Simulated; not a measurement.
# Li+ + FNa (NaLiF+): an exchange reaction of three atoms

Aim: map the energy of Li+ + FNa (the system Li + FNa), charge +1 over two coordinates, and find its wells, ridges and stiffness.

Computed with an electronic-structure code. Level: RKS PBE0-D4/def2-SVPD.

## 1. The part Li+ alone, at the geometry typed

input.yaml

```yaml
crystal:
  periodic: [false, false, false]
  atoms:
    - { symbol: Li, position_ang: [0.0, 0.0, 0.0] }
total_charge: 1
basis:
  gaussian: { orbitals: def2-SVPD }
hamiltonian:
  xc: pbe0
```

Run with:

```bash
dft run input.yaml --threads 1 --pin off --max-ram 2560MiB --backend cpu --events-out ev --progress --plain --runs-dir out
```

The log of the run:

```text
Warning: RAYON_NUM_THREADS=1 ignored (pool sized by the plan → 1); use --threads N
Engine: dft, aarch64-unknown-linux-gnu
Functional definition: PBE0
  parameter a = 0.25
  parameter kappa = 0.804
  parameter beta = 0.06672455060314922
  exchange = (1 - a)*pbe_x(kappa = kappa, mu = beta*pi^2/3) + a*exact_x
  correlation = pbe_c(beta = beta)
50 factors; integrals over basis functions are off by at most 2.4e-5 eV
mean field evaluation 1: about -197.5067 eV, gradient 1.5e-2 eV
mean field evaluation 2: about -197.5067 eV, gradient 1.5e-2 eV
mean field evaluation 4: about -197.5067 eV, gradient 2.7e-4 eV
mean field -197.50672058 eV, -7.2582381065 hartree, gradient 9.6e-7 eV, S^2 0.000000; 0 other end points of the search recorded, 0 dependent functions left out
reference -197.50673395 eV, -7.2582385978 hartree; 1, 1 occupied and 11, 11 virtual orbitals, 50 factors
Total energy: -197.50673395 eV, -7.2582385978 hartree
```

It took 0.13 s on 1 thread of Arm Neoverse V1, shared host; peak memory 0.059 GiB.

## 2. Reference run: NaF, relaxed

input.yaml

```yaml
crystal:
  periodic: [false, false, false]
  atoms:
    - { symbol: F, position_ang: [0.0, 0.0, 0.0] }
    - { symbol: Na, position_ang: [2.26, 0.0, 0.0] }
basis:
  gaussian: { orbitals: def2-SVPD }
hamiltonian:
  xc: pbe0
  dispersion: d4
output:
  forces: true
relax:
  f_tol: 0.003
  max_steps: 120
```

Run with:

```bash
dft run input.yaml --threads 1 --pin off --max-ram 2560MiB --backend cpu --events-out ev --progress --plain --runs-dir out
```

The log of the run:

```text
Warning: RAYON_NUM_THREADS=1 ignored (pool sized by the plan → 1); use --threads N
The last accepted step is kept in <dir> (removed where the run ends without a failure and the disk answers)
Engine: dft, aarch64-unknown-linux-gnu
Functional definition: PBE0
  parameter a = 0.25
  parameter kappa = 0.804
  parameter beta = 0.06672455060314922
  exchange = (1 - a)*pbe_x(kappa = kappa, mu = beta*pi^2/3) + a*exact_x
  correlation = pbe_c(beta = beta)
396 factors; integrals over basis functions are off by at most 2.3e-4 eV
mean field evaluation 1: about -7120.9410 eV, gradient 4.7e1 eV
mean field evaluation 2: about -6928.0912 eV, gradient 2.4e2 eV
mean field evaluation 4: about -7124.9415 eV, gradient 4.6e0 eV
mean field evaluation 8: about -7124.9751 eV, gradient 2.7e-3 eV
mean field -7124.97514224 eV, -261.8380069957 hartree, gradient 2.4e-5 eV, S^2 0.000000; 0 other end points of the search recorded, 0 dependent functions left out
the calculation of the forces begins
reference -7124.97517220 eV, -261.8380080969 hartree; 10, 10 occupied and 31, 31 virtual orbitals, 396 factors
relax step   1: F+E_penalty+E_count = -7124.98299450 eV  Δ(F+E_penalty+E_count) = +0.000e0 eV  max|allowed force component| = 1.673e0 eV/Å  Δτ_max = 0.0000 Å  (22 SCF iters, accepted)
these checks for a lower state are left out or cut short: starts, cluster_reference, orbital_swaps, neighbouring_geometries, increment
396 factors; integrals over basis functions are off by at most 1.5e-4 eV
mean field evaluation 16: about -7125.2923 eV, gradient 9.0e-2 eV
mean field -7125.29222354 eV, -261.8496595185 hartree, gradient 4.9e-6 eV, S^2 0.000000; 0 other end points of the search recorded, 0 dependent functions left out
the calculation of the forces begins
reference -7125.29225737 eV, -261.8496607618 hartree; 10, 10 occupied and 31, 31 virtual orbitals, 396 factors
relax step   2: F+E_penalty+E_count = -7125.29982123 eV  Δ(F+E_penalty+E_count) = -3.168e-1 eV  max|allowed force component| = 6.625e-1 eV/Å  Δτ_max = 0.1234 Å  (25 SCF iters, accepted)
these checks for a lower state are left out or cut short: starts, cluster_reference, orbital_swaps, neighbouring_geometries, increment
396 factors; integrals over basis functions are off by at most 1.2e-4 eV
mean field -7125.31255866 eV, -261.8504068205 hartree, gradient 6.3e-5 eV, S^2 0.000000; 0 other end points of the search recorded, 0 dependent functions left out
the calculation of the forces begins
reference -7125.31259281 eV, -261.8504080755 hartree; 10, 10 occupied and 31, 31 virtual orbitals, 396 factors
relax step   3: F+E_penalty+E_count = -7125.32019558 eV  Δ(F+E_penalty+E_count) = -2.037e-2 eV  max|allowed force component| = 3.595e-1 eV/Å  Δτ_max = 0.0522 Å  (21 SCF iters, accepted)
these checks for a lower state are left out or cut short: starts, cluster_reference, orbital_swaps, neighbouring_geometries, increment
396 factors; integrals over basis functions are off by at most 1.3e-4 eV
mean field evaluation 32: about -7125.3180 eV, gradient 5.8e-6 eV
mean field -7125.31798764 eV, -261.8506063317 hartree, gradient 2.9e-6 eV, S^2 0.000000; 0 other end points of the search recorded, 0 dependent functions left out
the calculation of the forces begins
reference -7125.31802182 eV, -261.8506075878 hartree; 10, 10 occupied and 31, 31 virtual orbitals, 396 factors
relax step   4: F+E_penalty+E_count = -7125.32561018 eV  Δ(F+E_penalty+E_count) = -5.415e-3 eV  max|allowed force component| = 2.614e-3 eV/Å  Δτ_max = 0.0153 Å  (26 SCF iters, accepted)
396 factors; integrals over basis functions are off by at most 1.3e-4 eV
mean field -7125.31798764 eV, -261.8506063317 hartree, gradient 2.9e-6 eV, S^2 0.000000; 1 other end points of the search recorded, 0 dependent functions left out
the calculation of the forces begins
reference -7125.31802182 eV, -261.8506075878 hartree; 10, 10 occupied and 31, 31 virtual orbitals, 396 factors
Total energy: -7125.32564436 eV, -261.8508877110 hartree
Atom 0 at     0.160205    -0.000000     0.000000 Å, force    -0.002614    -0.000000    -0.000000 eV/Å
Atom 1 at     2.099795     0.000000    -0.000000 Å, force     0.002614     0.000000     0.000000 eV/Å
Dipole moment:     1.721555    -0.000000     0.000000 e Å
```

It took 3.5 s on 1 thread of Arm Neoverse V1, shared host; peak memory 0.087 GiB.

Along the way:

| step | energy from step 1 (eV) | largest force component (eV/Å) |
| --- | --- | --- |
| 1 | 0.0000 | 1.6728 |
| 2 | -0.3168 | 0.6625 |
| 3 | -0.3372 | 0.3595 |
| 4 | -0.3426 | 0.0026 |

The bond:

| bond | before (Å) | after (Å) | change (Å) |
| --- | --- | --- | --- |
| F1–Na2 | 2.260 | 1.940 | -0.320 |

## 3. Setting up the map

- distance Li1–F2: 17 values from 1.504 to 3.104 Å
- distance F2–Na3: 17 values from 1.808 to 3.408 Å

Nothing else is relaxed (the angle Li1–F2–Na3 is fixed at 100 degrees). Energies count from Li with charge +1 far from the relaxed FNa (each part in its own basis).

Of the runs on the grid, 3 are shown in the steps below; the others differ only in the two coordinates.

## 4. Point distance Li1–F2 = 1.686 Å, distance F2–Na3 = 1.990 Å

input.yaml

```yaml
crystal:
  periodic: [false, false, false]
  atoms:
    - { symbol: Li, position_ang: [-1.686, 0.0, 0.0] }
    - { symbol: F, position_ang: [0.0, 0.0, 0.0] }
    - { symbol: Na, position_ang: [0.34556, 1.959767, 0.0] }
total_charge: 1
basis:
  gaussian: { orbitals: def2-SVPD }
hamiltonian:
  xc: pbe0
  dispersion: d4
output:
  forces: true
```

Run with:

```bash
dft run input.yaml --threads 1 --pin off --max-ram 2560MiB --backend cpu --events-out ev --progress --plain --runs-dir out
```

The log of the run:

```text
Warning: RAYON_NUM_THREADS=1 ignored (pool sized by the plan → 1); use --threads N
Engine: dft, aarch64-unknown-linux-gnu
Functional definition: PBE0
  parameter a = 0.25
  parameter kappa = 0.804
  parameter beta = 0.06672455060314922
  exchange = (1 - a)*pbe_x(kappa = kappa, mu = beta*pi^2/3) + a*exact_x
  correlation = pbe_c(beta = beta)
547 factors; integrals over basis functions are off by at most 4.2e-4 eV
mean field evaluation 1: about -7307.4804 eV, gradient 1.1e2 eV
mean field evaluation 2: about -7069.7587 eV, gradient 2.3e2 eV
mean field evaluation 4: about -7325.5434 eV, gradient 4.0e0 eV
mean field evaluation 8: about -7325.5754 eV, gradient 3.1e-2 eV
mean field evaluation 16: about -7325.5754 eV, gradient 1.2e-5 eV
mean field -7325.57544209 eV, -269.2099320433 hartree, gradient 1.2e-5 eV, S^2 0.000000; 0 other end points of the search recorded, 0 dependent functions left out
the calculation of the forces begins
reference -7325.57547965 eV, -269.2099334237 hartree; 11, 11 occupied and 42, 42 virtual orbitals, 547 factors
Total energy: -7325.58990701 eV, -269.2104636195 hartree
Atom 0 at    -1.686000     0.000000     0.000000 Å, force     0.152484    -0.935582    -0.000000 eV/Å
Atom 1 at     0.000000     0.000000     0.000000 Å, force    -1.059145     0.358395     0.000000 eV/Å
Atom 2 at     0.345560     1.959767     0.000000 Å, force     0.906661     0.577187     0.000000 eV/Å
Dipole moment:    -1.070888     0.845299     0.000000 e Å
```

It took 1.2 s on 1 thread of Arm Neoverse V1, shared host; peak memory 0.093 GiB.

That is −266 kJ/mol from the zero.

## 5. Grid point distance Li1–F2 = 3.104 Å, distance F2–Na3 = 2.354 Å

input.yaml

```yaml
crystal:
  periodic: [false, false, false]
  atoms:
    - { symbol: Li, position_ang: [-3.104, 0.0, 0.0] }
    - { symbol: F, position_ang: [0.0, 0.0, 0.0] }
    - { symbol: Na, position_ang: [0.408768, 2.318237, 0.0] }
total_charge: 1
basis:
  gaussian: { orbitals: def2-SVPD }
hamiltonian:
  xc: pbe0
  dispersion: d4
output:
  forces: true
```

Run with:

```bash
dft run input.yaml --threads 1 --pin off --max-ram 2560MiB --backend cpu --events-out ev --progress --plain --runs-dir out
```

The log of the run:

```text
Warning: RAYON_NUM_THREADS=1 ignored (pool sized by the plan → 1); use --threads N
Engine: dft, aarch64-unknown-linux-gnu
Functional definition: PBE0
  parameter a = 0.25
  parameter kappa = 0.804
  parameter beta = 0.06672455060314922
  exchange = (1 - a)*pbe_x(kappa = kappa, mu = beta*pi^2/3) + a*exact_x
  correlation = pbe_c(beta = beta)
547 factors; integrals over basis functions are off by at most 6.6e-4 eV
mean field evaluation 1: about -7304.4905 eV, gradient 1.1e2 eV
mean field evaluation 2: about -7004.6994 eV, gradient 1.7e2 eV
mean field evaluation 4: about -7323.5286 eV, gradient 4.7e0 eV
mean field evaluation 8: about -7323.6012 eV, gradient 3.0e-1 eV
mean field evaluation 16: about -7323.6013 eV, gradient 3.2e-6 eV
mean field -7323.60129435 eV, -269.1373834522 hartree, gradient 3.2e-6 eV, S^2 0.000000; 0 other end points of the search recorded, 0 dependent functions left out
the calculation of the forces begins
reference -7323.60134622 eV, -269.1373853583 hartree; 11, 11 occupied and 42, 42 virtual orbitals, 547 factors
Total energy: -7323.65959254 eV, -269.1395258712 hartree
Atom 0 at    -3.104000     0.000000     0.000000 Å, force     0.900761    -0.327749     0.000000 eV/Å
Atom 1 at     0.000000     0.000000     0.000000 Å, force    -1.115881     1.596519    -0.000000 eV/Å
Atom 2 at     0.408768     2.318237     0.000000 Å, force     0.215120    -1.268770     0.000000 eV/Å
Dipole moment:    -2.310692     0.978426     0.000000 e Å
```

Run time: 1.2 s. Hardware: 1 thread of Arm Neoverse V1, shared host; peak memory 0.093 GiB.

That is −80 kJ/mol from the zero.

## 6. Point distance Li1–F2 = 1.686 Å, distance F2–Na3 = 2.072 Å

input.yaml

```yaml
crystal:
  periodic: [false, false, false]
  atoms:
    - { symbol: Li, position_ang: [-1.686, 0.0, 0.0] }
    - { symbol: F, position_ang: [0.0, 0.0, 0.0] }
    - { symbol: Na, position_ang: [0.359799, 2.040522, 0.0] }
total_charge: 1
basis:
  gaussian: { orbitals: def2-SVPD }
hamiltonian:
  xc: pbe0
  dispersion: d4
output:
  forces: true
```

Run with:

```bash
dft run input.yaml --threads 1 --pin off --max-ram 2560MiB --backend cpu --events-out ev --progress --plain --runs-dir out
```

The log of the run:

```text
Warning: RAYON_NUM_THREADS=1 ignored (pool sized by the plan → 1); use --threads N
Engine: dft, aarch64-unknown-linux-gnu
Functional definition: PBE0
  parameter a = 0.25
  parameter kappa = 0.804
  parameter beta = 0.06672455060314922
  exchange = (1 - a)*pbe_x(kappa = kappa, mu = beta*pi^2/3) + a*exact_x
  correlation = pbe_c(beta = beta)
547 factors; integrals over basis functions are off by at most 4.3e-4 eV
mean field evaluation 1: about -7307.4880 eV, gradient 1.1e2 eV
mean field evaluation 2: about -7064.5566 eV, gradient 2.3e2 eV
mean field evaluation 4: about -7325.5730 eV, gradient 4.3e0 eV
mean field evaluation 8: about -7325.6093 eV, gradient 3.2e-2 eV
mean field evaluation 16: about -7325.6093 eV, gradient 2.5e-5 eV
mean field -7325.60931756 eV, -269.2111769440 hartree, gradient 2.5e-5 eV, S^2 0.000000; 0 other end points of the search recorded, 0 dependent functions left out
the calculation of the forces begins
reference -7325.60935616 eV, -269.2111783626 hartree; 11, 11 occupied and 42, 42 virtual orbitals, 547 factors
Total energy: -7325.62372464 eV, -269.2117063946 hartree
Atom 0 at    -1.686000     0.000000     0.000000 Å, force     0.208510    -0.894810    -0.000000 eV/Å
Atom 1 at     0.000000     0.000000     0.000000 Å, force    -0.949563     0.885122     0.000000 eV/Å
Atom 2 at     0.359799     2.040522     0.000000 Å, force     0.741053     0.009688    -0.000000 eV/Å
Dipole moment:    -1.062702     0.882624    -0.000000 e Å
```

Wall time 1.2 s (1 thread of Arm Neoverse V1, shared host); peak memory 0.093 GiB.

Energy on the map's scale: −269 kJ/mol.

## 7. The map

289 points were computed. Energies in kJ/mol, from Li with charge +1 far from the relaxed FNa (each part in its own basis); the table lists every other line.

```csv
"distance F2–Na3 (Å) ↓, distance Li1–F2 (Å) →",1.504,1.611,1.768,1.951,2.154,2.372,2.605,2.849,3.104
3.408,−188,−196,−185,−154,−114,−75,−37,−1,31
3.153,−199,−209,−198,−169,−131,−94,−58,−23,8
2.909,−210,−221,−213,−185,−149,−114,−80,−47,−18
2.676,−225,−236,−228,−202,−167,−132,−102,−71,−44
2.458,−239,−252,−245,−221,−187,−152,−121,−93,−68
2.255,−250,−264,−260,−237,−205,−171,−141,−115,−91
2.072,−253,−268,−265,−244,−214,−182,−153,−128,−106
1.915,−240,−256,−255,−236,−207,−176,−148,−125,−105
1.808,−214,−232,−232,−214,−186,−157,−129,−108,−88
```

On the same grid, largest force on an atom (eV/Å):

```
distance F2–Na3 (Å) ↓, distance Li1–F2 (Å) →  1.504  1.611  1.768  1.951  2.154  2.372  2.605  2.849  3.104
                                       3.408   1.97   1.07   1.87   2.39   2.42   2.15   2.09   1.89   1.71
                                       3.153   2.10   1.21   1.93   2.42   2.45   2.17   2.14   1.96   1.79
                                       2.909   2.22   1.33   1.97   2.45   2.51   2.20   2.19   2.02   1.87
                                       2.676   2.37   1.51   2.07   2.51   2.57   2.28   2.14   2.00   1.86
                                       2.458   2.44   1.59   2.10   2.54   2.62   2.46   2.25   2.08   1.94
                                       2.255   2.54   1.46   2.02   2.47   2.54   2.40   2.16   2.03   1.88
                                       2.072   2.69   1.13   1.76   2.28   2.36   2.20   1.89   1.73   1.53
                                       1.915   2.85   1.80   1.82   2.40   2.47   2.29   1.99   1.74   1.51
                                       1.808   3.56   3.46   3.32   3.37   3.44   3.30   3.07   2.86   2.69
```

## 8. Summary of results

| quantity | value |
| --- | --- |
| lowest point | distance Li1–F2 = 1.686 Å, distance F2–Na3 = 2.072 Å, −269 kJ/mol |
| highest computed point | distance Li1–F2 = 3.104 Å, distance F2–Na3 = 3.408 Å, 300 kJ/mol above the lowest |
| largest force on an atom (eV/Å) | 1.07 at distance Li1–F2 = 1.611 Å, distance F2–Na3 = 3.408 Å to 3.56 at distance Li1–F2 = 1.504 Å, distance F2–Na3 = 1.808 Å; 1.30 at the lowest point |
| time for the whole task | 7.1 min on 1 thread, shared host |

**Reading.** The lowest computed point is at distance Li1–F2 = 1.686 Å, distance F2–Na3 = 2.072 Å, −269 kJ/mol from Li with charge +1 far from the relaxed FNa (each part in its own basis). No other kind of well shows on this grid. The highest computed point, distance Li1–F2 = 3.104 Å, distance F2–Na3 = 3.408 Å, lies 300 kJ/mol above the lowest. Round the minimum the two coordinates are nearly uncoupled. 
